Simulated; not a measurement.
**SbHClF: an energy map over bond length F1–Sb2 and bond length Sb2–H4**

A grid of calculations on ClFHSb, SMILES [F][SbH][Cl], to see where the energy is lowest and how it rises around there.

The runs use an electronic-structure code; RKS B3LYP-D4/def2-TZVP.

## 1. Where the work starts

SMILES `[F][SbH][Cl]`, 4 atoms, charge 0, spin multiplicity 1.

Atoms are counted from 1 here; the program's logs count them from 0.

Bond lengths: F1–Sb2 1.960 Å, Sb2–Cl3 2.391 Å, Sb2–H4 1.752 Å. Angles: F1–Sb2–Cl3 98.8°, F1–Sb2–H4 93.7°, Cl3–Sb2–H4 93.1°.

Coordinates:

```xyz
4
charge 0, multiplicity 1
F    -1.6208    0.2772    0.5186
Sb   -0.2103   -0.2184   -0.7481
Cl    1.2254   -1.4070    0.7495
H     0.6612    1.2878   -0.5403
```

## 2. Relaxing the molecule

The input, input.yaml:

```yaml
crystal:
  periodic: [false, false, false]
  atoms:
    - { symbol: F, position_ang: [-1.620829, 0.27721, 0.518616] }
    - { symbol: Sb, position_ang: [-0.210301, -0.218373, -0.748071] }
    - { symbol: Cl, position_ang: [1.225446, -1.407027, 0.74947] }
    - { symbol: H, position_ang: [0.661183, 1.28779, -0.540315] }
basis:
  gaussian: { orbitals: def2-TZVP }
hamiltonian:
  xc: { name: B3LYP }
  dispersion: d4
output:
  forces: true
relax:
  f_tol: 0.003
  max_steps: 120
```

Command:

```bash
$ dft run input.yaml --threads 1 --pin off --max-ram 2560MiB --backend cpu --events-out ev --progress --plain --runs-dir out
```

The program printed (excerpt; [...] marks lines left out):

```text
Warning: RAYON_NUM_THREADS=1 ignored (pool sized by the plan → 1); use --threads N
[...]
Functional definition: B3LYP
[...]
899 factors; their error is unknown
[...]
mean field -21799.45351371 eV, -801.1151404286 hartree, gradient 5.2e-5 eV, S^2 0.000000; 0 other end points of the search recorded, 0 dependent functions left out
[...]
reference -21799.45373319 eV, -801.1151484942 hartree; 25, 25 occupied and 99, 99 virtual orbitals, 899 factors
relax step   1: F+E_penalty+E_count = -21799.59925326 eV  Δ(F+E_penalty+E_count) = +0.000e0 eV  max|allowed force component| = 6.356e-1 eV/Å  Δτ_max = 0.0000 Å  (28 SCF iters, accepted)
[...]
relax step   4: F+E_penalty+E_count = -21799.62360624 eV  Δ(F+E_penalty+E_count) = -2.353e-4 eV  max|allowed force component| = 8.853e-3 eV/Å  Δτ_max = 0.0038 Å  (34 SCF iters, accepted)
[...]
relax step   5: F+E_penalty+E_count = -21799.62361056 eV  Δ(F+E_penalty+E_count) = -4.320e-6 eV  max|allowed force component| = 1.252e-3 eV/Å  Δτ_max = 0.0004 Å  (34 SCF iters, accepted)
899 factors; their error is unknown
[...]
mean field -21799.47649726 eV, -801.1159850584 hartree, gradient 1.2e-5 eV, S^2 0.000000; 1 other end points of the search recorded, 0 dependent functions left out
[...]
reference -21799.47671609 eV, -801.1159931002 hartree; 25, 25 occupied and 99, 99 virtual orbitals, 899 factors
Total energy: -21799.62382939 eV, -801.1213994144 hartree
Atom 0 at    -1.574882     0.269111     0.514087 Å, force     0.000268    -0.000343    -0.000049 eV/Å
Atom 1 at    -0.206486    -0.215355    -0.750120 Å, force    -0.000379     0.001252    -0.000345 eV/Å
Atom 2 at     1.196321    -1.387500     0.746482 Å, force     0.000265    -0.000197     0.000544 eV/Å
Atom 3 at     0.640546     1.273344    -0.530748 Å, force    -0.000154    -0.000712    -0.000150 eV/Å
Dipole moment:     0.076964     0.079368    -0.649900 e Å
```

Run time: 20 s. Hardware: 1 thread of Arm Neoverse V2, shared host; peak memory 0.22 GiB.

The steps of the relaxation:

```tsv
step	energy from step 1 (eV)	largest force component (eV/Å)
1	0.0000	0.6356
2	-0.0184	0.2406
3	-0.0241	0.0821
4	-0.0244	0.0089
5	-0.0244	0.0013
```

Bond lengths before and after, largest changes first:

```tsv
bond	before (Å)	after (Å)	change (Å)
F1–Sb2	1.960	1.925	-0.035
Sb2–Cl3	2.391	2.363	-0.028
Sb2–H4	1.752	1.727	-0.026
```

## 3. Plan of the scan

The axes are (1) bond length F1–Sb2: 13 values from 1.694 to 2.406 Å; (2) bond length Sb2–H4: 13 values from 1.416 to 2.590 Å.

Nothing else is relaxed (all other coordinates rigid). Energies count from the relaxed molecule at the same level. Points are written as (first, second).

Below, 3 of the grid's runs; all are launched alike.

## 4. Grid point (2.406 Å, 1.710 Å)

The input, input.yaml:

```yaml
crystal:
  periodic: [false, false, false]
  atoms:
    - { symbol: F, position_ang: [-1.574882, 0.269111, 0.514087] }
    - { symbol: Sb, position_ang: [0.13548, -0.336425, -1.066048] }
    - { symbol: Cl, position_ang: [1.538286, -1.508569, 0.430554] }
    - { symbol: H, position_ang: [0.974274, 1.137797, -0.84881] }
basis:
  gaussian: { orbitals: def2-TZVP }
hamiltonian:
  xc: { name: B3LYP }
  dispersion: d4
output:
  forces: true
```

Command:

```bash
$ dft run input.yaml --threads 1 --pin off --max-ram 2560MiB --backend cpu --events-out ev --progress --plain --runs-dir out
```

The program printed (excerpt; [...] marks lines left out):

```text
Warning: RAYON_NUM_THREADS=1 ignored (pool sized by the plan → 1); use --threads N
[...]
[... 1 set-up line as earlier in the session ...]
[...]
899 factors; their error is unknown
[...]
mean field -21798.26773972 eV, -801.0715640381 hartree, gradient 5.3e-5 eV, S^2 0.000000; 0 other end points of the search recorded, 0 dependent functions left out
[...]
reference -21798.26796056 eV, -801.0715721539 hartree; 25, 25 occupied and 99, 99 virtual orbitals, 899 factors
Total energy: -21798.41090015 eV, -801.0768250871 hartree
Atom 0 at    -1.574882     0.269111     0.514087 Å, force     2.420496    -0.790585    -2.240019 eV/Å
Atom 1 at     0.135480    -0.336425    -1.066048 Å, force    -2.280473     0.472818     2.390213 eV/Å
Atom 2 at     1.538286    -1.508569     0.430554 Å, force    -0.170869     0.164404    -0.229735 eV/Å
Atom 3 at     0.974274     1.137797    -0.848810 Å, force     0.030846     0.153364     0.079541 eV/Å
Dipole moment:     0.497668    -0.061539    -0.917498 e Å
```

It took 3 s on 1 thread of Arm Neoverse V2, shared host; peak memory 0.21 GiB.

Energy on the map's scale: 117 kJ/mol.

## 5. The run at (1.931 Å, 2.297 Å)

The input, input.yaml:

```yaml
crystal:
  periodic: [false, false, false]
  atoms:
    - { symbol: F, position_ang: [-1.574882, 0.269111, 0.514087] }
    - { symbol: Sb, position_ang: [-0.202185, -0.216878, -0.754093] }
    - { symbol: Cl, position_ang: [1.200621, -1.389023, 0.742509] }
    - { symbol: H, position_ang: [0.924547, 1.763408, -0.462282] }
basis:
  gaussian: { orbitals: def2-TZVP }
hamiltonian:
  xc: { name: B3LYP }
  dispersion: d4
output:
  forces: true
```

Command:

```bash
$ dft run input.yaml --threads 1 --pin off --max-ram 2560MiB --backend cpu --events-out ev --progress --plain --runs-dir out
```

The program printed (excerpt; [...] marks lines left out):

```text
Warning: RAYON_NUM_THREADS=1 ignored (pool sized by the plan → 1); use --threads N
[...]
[... 1 set-up line as earlier in the session ...]
[...]
899 factors; their error is unknown
[...]
mean field -21798.42032052 eV, -801.0771712792 hartree, gradient 4.8e-6 eV, S^2 0.000000; 0 other end points of the search recorded, 0 dependent functions left out
[...]
reference -21798.42054504 eV, -801.0771795300 hartree; 25, 25 occupied and 99, 99 virtual orbitals, 899 factors
Total energy: -21798.58282956 eV, -801.0831433762 hartree
Atom 0 at    -1.574882     0.269111     0.514087 Å, force     0.178124    -0.157982    -0.207138 eV/Å
Atom 1 at    -0.202185    -0.216878    -0.754093 Å, force     1.203273     2.310919     0.740526 eV/Å
Atom 2 at     1.200621    -1.389023     0.742509 Å, force    -0.140906     0.014948    -0.109863 eV/Å
Atom 3 at     0.924547     1.763408    -0.462282 Å, force    -1.240490    -2.167886    -0.423525 eV/Å
Dipole moment:    -0.026610    -0.155647    -0.656768 e Å
```

Run time: 3.2 s. Hardware: 1 thread of Arm Neoverse V2, shared host; peak memory 0.21 GiB.

On the map this point reads 100 kJ/mol.

## 6. Point (1.931 Å, 1.710 Å)

Changes to input.yaml since step 5:

```diff
@@ -6,3 +6,3 @@
     - { symbol: Cl, position_ang: [1.200621, -1.389023, 0.742509] }
-    - { symbol: H, position_ang: [0.924547, 1.763408, -0.462282] }
+    - { symbol: H, position_ang: [0.636609, 1.257344, -0.536855] }
 basis:
```

Command:

```bash
$ dft run input.yaml --threads 1 --pin off --max-ram 2560MiB --backend cpu --events-out ev --progress --plain --runs-dir out
```

The program printed (excerpt; [...] marks lines left out):

```text
Warning: RAYON_NUM_THREADS=1 ignored (pool sized by the plan → 1); use --threads N
[...]
[... 1 set-up line as earlier in the session ...]
[...]
899 factors; their error is unknown
[...]
mean field -21799.47423265 eV, -801.1159018356 hartree, gradient 4.7e-5 eV, S^2 0.000000; 0 other end points of the search recorded, 0 dependent functions left out
[...]
reference -21799.47445128 eV, -801.1159098699 hartree; 25, 25 occupied and 99, 99 virtual orbitals, 899 factors
Total energy: -21799.62156653 eV, -801.1213162559 hartree
Atom 0 at    -1.574882     0.269111     0.514087 Å, force     0.091662    -0.027083    -0.082578 eV/Å
Atom 1 at    -0.202185    -0.216878    -0.754093 Å, force    -0.203444    -0.172293     0.047871 eV/Å
Atom 2 at     1.200621    -1.389023     0.742509 Å, force     0.001157     0.003304    -0.000815 eV/Å
Atom 3 at     0.636609     1.257344    -0.536855 Å, force     0.110625     0.196073     0.035522 eV/Å
Dipole moment:     0.086117     0.084114    -0.653006 e Å
```

Run time: 3 s. Hardware: 1 thread of Arm Neoverse V2, shared host; peak memory 0.21 GiB.

Energy on the map's scale: 0.22 kJ/mol.

## 7. The map

169 points were computed. Energies in kJ/mol, from the relaxed molecule at the same level:

```
bond length Sb2–H4 (Å) ↓, bond length F1–Sb2 (Å) →  1.694  1.753  1.813  1.872  1.931  1.991  2.050  2.109  2.169  2.228  2.287  2.347  2.406
                                             2.590    250    208    183    172    170    176    186    200    217    235    254    274    294
                                             2.492    228    186    161    149    147    153    163    177    194    212    231    251    271
                                             2.394    205    163    138    126    124    129    139    153    170    188    207    227    247
                                             2.297    182    140    114    103    100    105    116    129    146    164    183    203    222
                                             2.199    159    117     91     79     77     82     92    105    122    140    158    178    198
                                             2.101    138     95     69     57     54     59     69     82     99    116    135    155    175
                                             2.003    118     75     49     36     34     38     48     61     77     95    114    133    153
                                             1.905    101     58     31     19     16     20     30     43     59     77     95    115    134
                                             1.807     90     46     20      7      4      8     17     30     46     64     82    102    121
                                             1.710     88     43     17      3      0      4     14     27     43     60     78     98    117
                                             1.612     98     54     27     13     10     14     23     36     52     69     88    107    126
                                             1.514    129     84     57     43     40     43     53     65     81     98    117    136    155
                                             1.416    190    144    117    103     99    103    112    125    140    158    176    195    214
```

The dipole moment (D) at each point:

```csv
"bond length Sb2–H4 (Å) ↓, bond length F1–Sb2 (Å) →",1.694,1.753,1.813,1.872,1.931,1.991,2.050,2.109,2.169,2.228,2.287,2.347,2.406
2.590,3.14,3.14,3.19,3.28,3.40,3.56,3.73,3.92,4.13,4.34,4.56,4.78,5.00
2.492,3.04,3.05,3.11,3.21,3.34,3.51,3.69,3.89,4.10,4.32,4.54,4.77,4.99
2.394,2.94,2.97,3.04,3.15,3.29,3.46,3.65,3.86,4.08,4.30,4.53,4.76,4.98
2.297,2.86,2.89,2.97,3.09,3.24,3.43,3.62,3.83,4.06,4.29,4.52,4.75,4.98
2.199,2.78,2.83,2.92,3.05,3.21,3.40,3.60,3.82,4.05,4.28,4.51,4.75,4.98
2.101,2.72,2.78,2.88,3.02,3.18,3.38,3.59,3.81,4.04,4.27,4.51,4.75,4.98
2.003,2.68,2.75,2.85,3.00,3.17,3.37,3.58,3.80,4.04,4.28,4.51,4.75,4.99
1.905,2.66,2.73,2.84,2.99,3.17,3.37,3.58,3.81,4.05,4.28,4.52,4.76,5.00
1.807,2.65,2.73,2.84,2.99,3.17,3.38,3.59,3.82,4.06,4.30,4.53,4.77,5.01
1.710,2.66,2.74,2.86,3.01,3.19,3.39,3.61,3.84,4.07,4.31,4.55,4.79,5.02
1.612,2.68,2.76,2.88,3.03,3.21,3.42,3.63,3.86,4.09,4.33,4.56,4.80,5.04
1.514,2.72,2.80,2.92,3.07,3.24,3.44,3.66,3.88,4.11,4.35,4.58,4.82,5.05
1.416,2.76,2.84,2.95,3.10,3.28,3.47,3.68,3.90,4.13,4.36,4.60,4.83,5.06
```

## 8. Summary of results

```
               quantity                                                                               value
           lowest point                                                     (1.931 Å, 1.710 Å), 0.22 kJ/mol
 highest computed point                                     (2.406 Å, 2.590 Å), 294 kJ/mol above the lowest
      dipole moment (D)  2.65 at (1.694 Å, 1.807 Å) to 5.06 at (2.406 Å, 1.416 Å); 3.19 at the lowest point
time for the whole task                                                      9 min on 1 thread, shared host
```

**Reading.** The lowest computed point is at (1.931 Å, 1.710 Å), 0.22 kJ/mol from the relaxed molecule at the same level. No other kind of well shows on this grid. The highest computed point, (2.406 Å, 2.590 Å), lies 294 kJ/mol above the lowest. Round the minimum the two coordinates are nearly uncoupled.
